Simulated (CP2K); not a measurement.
**CH3SSb (SMILES S=[CH][SbH2]): GFN2-xTB**

What is the energy change on altering one bond length of CH3SSb at GFN2-xTB? 

Program for the calculation: CP2K 2026.2.

5 further runs of the same task are left out: 1 that didn't finish, 4 set aside as unsound or not needed.

### Step 1. The structure to begin with

CH3SSb has 6 atoms, charge 0, and is taken as a singlet. As SMILES, `S=[CH][SbH2]`. The shape comes from GFN2-xTB, which is rough for such elements, and wasn't checked as a minimum. This is one conformer, not always the lowest.

Bond lengths: S1–C2 1.603 Å, C2–Sb3 2.192 Å, C2–H4 1.085 Å, Sb3–H5 1.691 Å, Sb3–H6 1.690 Å. Angles: S1–C2–Sb3 124.4°, S1–C2–H4 118.9°, Sb3–C2–H4 116.6°, C2–Sb3–H5 89.7°, C2–Sb3–H6 89.8°, H5–Sb3–H6 88.2°.

### Step 2. A single-point energy at GFN2-xTB

File qs.inp:

```
&GLOBAL
  PROJECT_NAME qs
  RUN_TYPE ENERGY
  PRINT_LEVEL MEDIUM
&END
&FORCE_EVAL
  METHOD QUICKSTEP
  &DFT
    CHARGE 0
    MULTIPLICITY 1
    &QS
      METHOD XTB
      EPS_DEFAULT 1.0E-10
      &XTB
        GFN_TYPE TBLITE
        &TBLITE
          METHOD GFN2
        &END
        CHECK_ATOMIC_CHARGES F
      &END
    &END
    ! cluster boundary conditions
    &POISSON
      PERIODIC NONE
      POISSON_SOLVER ANALYTIC
    &END
    ! self-consistent field
    &SCF
      SCF_GUESS ATOMIC
      EPS_SCF 1.0E-06
      MAX_SCF 150
      ADDED_MOS 8
      &DIAGONALIZATION
        ALGORITHM STANDARD
      &END
      &MIXING
        METHOD DIRECT_P_MIXING
        ALPHA 0.4
      &END
      &SMEAR ON
        METHOD FERMI_DIRAC
        ELECTRONIC_TEMPERATURE [K] 300
      &END
    &END
    &PRINT
      &MOMENTS
        PERIODIC F
        REFERENCE COM
        MAX_MOMENT 1
      &END
      &MO ON
        ENERGIES T
        OCCUPATION_NUMBERS T
        NDIGITS 6
        &EACH
          QS_SCF 0
        &END
        ADD_LAST NUMERIC
      &END
      &HIRSHFELD OFF
      &END
    &END
  &END
  &SUBSYS
    ! vacuum box
    &CELL
      ABC [angstrom] 14.5 15.4 14.3
      PERIODIC NONE
    &END
    &COORD
      S     -1.507220    -1.260720    -0.016770
      C      0.066290    -0.972270     0.080950
      Sb     0.965340     1.025600     0.024990
      H      0.748260    -1.810000     0.182040
      H     -0.007550     1.416110    -1.301620
      H     -0.265130     1.601270     1.030410
    &END
    &TOPOLOGY
      &CENTER_COORDINATES
      &END
    &END
  &END
&END
```

Launch:

```
$ OMP_NUM_THREADS=1 cp2k.psmp -i qs.inp -o qs.out
```

The log of the run:

```text
CP2K| version string:                                       CP2K version 2026.2
[...]
 GLOBAL| Method name                                                        CP2K
[...]
 GLOBAL| Run type                                                         ENERGY
[...]
                             - Atoms:                                          6
[...]
                             - Spherical basis functions:                     25
[...]
 Number of electrons:                                                         18
[...]
  *** SCF run converged in    20 steps ***
[...]
  Fermi energy:                                                -0.33568304138981
[...]
 TB_DIPOLE| Moment [Debye]          2.52002257       1.44282694       0.11977338
 TB_DIPOLE| Derivative [a.u.]       0.00000000       0.00000000       0.00000000
[...]
 ENERGY| Total FORCE_EVAL ( QS ) energy [hartree]             -9.051131331929941
[...]
```

Wall time 0.22 s (1 thread of Arm Neoverse V2, shared host).

### Step 3. The distorted shape

File qs.inp:

```
&GLOBAL
  PROJECT qs
  RUN_TYPE ENERGY
  PRINT_LEVEL MEDIUM
&END GLOBAL

&FORCE_EVAL
  METHOD QUICKSTEP
  &DFT
    &QS
      METHOD XTB
      EPS_DEFAULT 1.0E-10
      &XTB
        GFN_TYPE TBLITE
        &TBLITE
          METHOD GFN2
        &END TBLITE
        CHECK_ATOMIC_CHARGES F
      &END XTB
    &END QS
    &POISSON
      PERIODIC NONE
      POISSON_SOLVER ANALYTIC
    &END POISSON
    # self-consistent field
    &SCF
      SCF_GUESS ATOMIC
      EPS_SCF 1.0E-06
      MAX_SCF 150
      ADDED_MOS 8
      &DIAGONALIZATION
        ALGORITHM STANDARD
      &END DIAGONALIZATION
      &MIXING
        METHOD DIRECT_P_MIXING
        ALPHA 0.4
      &END MIXING
      &SMEAR ON
        METHOD FERMI_DIRAC
        ELECTRONIC_TEMPERATURE [K] 300
      &END SMEAR
    &END SCF
    # extra output
    &PRINT
      &MOMENTS
        PERIODIC F
        REFERENCE COM
        MAX_MOMENT 1
      &END MOMENTS
      &MO ON
        ENERGIES T
        OCCUPATION_NUMBERS T
        NDIGITS 6
        &EACH
          QS_SCF 0
        &END EACH
        ADD_LAST NUMERIC
      &END MO
      &HIRSHFELD OFF
      &END HIRSHFELD
    &END PRINT
  &END DFT
  # structure
  &SUBSYS
    # box in angstrom
    &CELL
      ABC 14.5 15.5 15.1
      PERIODIC NONE
    &END CELL
    &COORD
      S     -0.923502    -1.495019     0.779174
      C      0.650008    -1.206569     0.876894
      Sb     1.549058     0.791301     0.820934
      H      1.331978    -2.044299     0.977984
      H     -0.007550     1.416110    -1.301620
      H      0.318588     1.366971     1.826354
    &END COORD
    &TOPOLOGY
      &CENTER_COORDINATES
      &END CENTER_COORDINATES
    &END TOPOLOGY
  &END SUBSYS
&END FORCE_EVAL
```

Launch:

```
$ OMP_NUM_THREADS=1 cp2k.psmp qs.inp > qs.out
```

The log of the run:

```text
CP2K| version string:                                       CP2K version 2026.2
[...]
 GLOBAL| Method name                                                        CP2K
[...]
 GLOBAL| Run type                                                         ENERGY
[...]
                             - Atoms:                                          6
[...]
                             - Spherical basis functions:                     25
[...]
 Number of electrons:                                                         18
[...]
  *** SCF run converged in    26 steps ***
[...]
  Fermi energy:                                                -0.34807082035928
[...]
 TB_DIPOLE| Moment [Debye]          3.23742076       0.75172239       1.78078675
 TB_DIPOLE| Derivative [a.u.]       0.00000000       0.00000000       0.00000000
[...]
 ENERGY| Total FORCE_EVAL ( QS ) energy [hartree]             -8.994149427830848
[...]
```

Run time: 0.22 s. Hardware: 1 thread of Arm Neoverse V2, shared host.

### Step 4. Outcome

At GFN2-xTB:

| quantity | value |
| --- | --- |
| first shape: total energy | -9.05113 Eh |
| first shape: dipole moment (from atomic charges alone) | 2.91 D |
| first shape: HOMO energy | -9.69 eV |
| first shape: LUMO energy | -8.58 eV |
| first shape: HOMO–LUMO gap | 1.10 eV |
| distorted shape: total energy | -8.99415 Eh |
| distorted shape: dipole moment (from atomic charges alone) | 3.77 D |
| distorted shape: HOMO energy | -9.83 eV |
| distorted shape: LUMO energy | -9.11 eV |
| distorted shape: HOMO–LUMO gap | 0.72 eV |
| energy change with the Sb3–H5 bond stretched from 1.691 to 2.705 Å | 1.551 eV |

What this shows: One bond (distorted shape) is far stretched, which a spin-restricted single reference describes badly. With the Sb3–H5 bond stretched from 1.691 to 2.705 Å the energy rises by 1.55 eV (36 kcal/mol). A restricted reference can't describe the breaking bond well at this length. The dipole (first shape) comes from point charges on the atoms alone, without atomic dipoles, so it is partial. The dipole (distorted shape) comes from point charges on the atoms alone, without atomic dipoles, so it is partial.
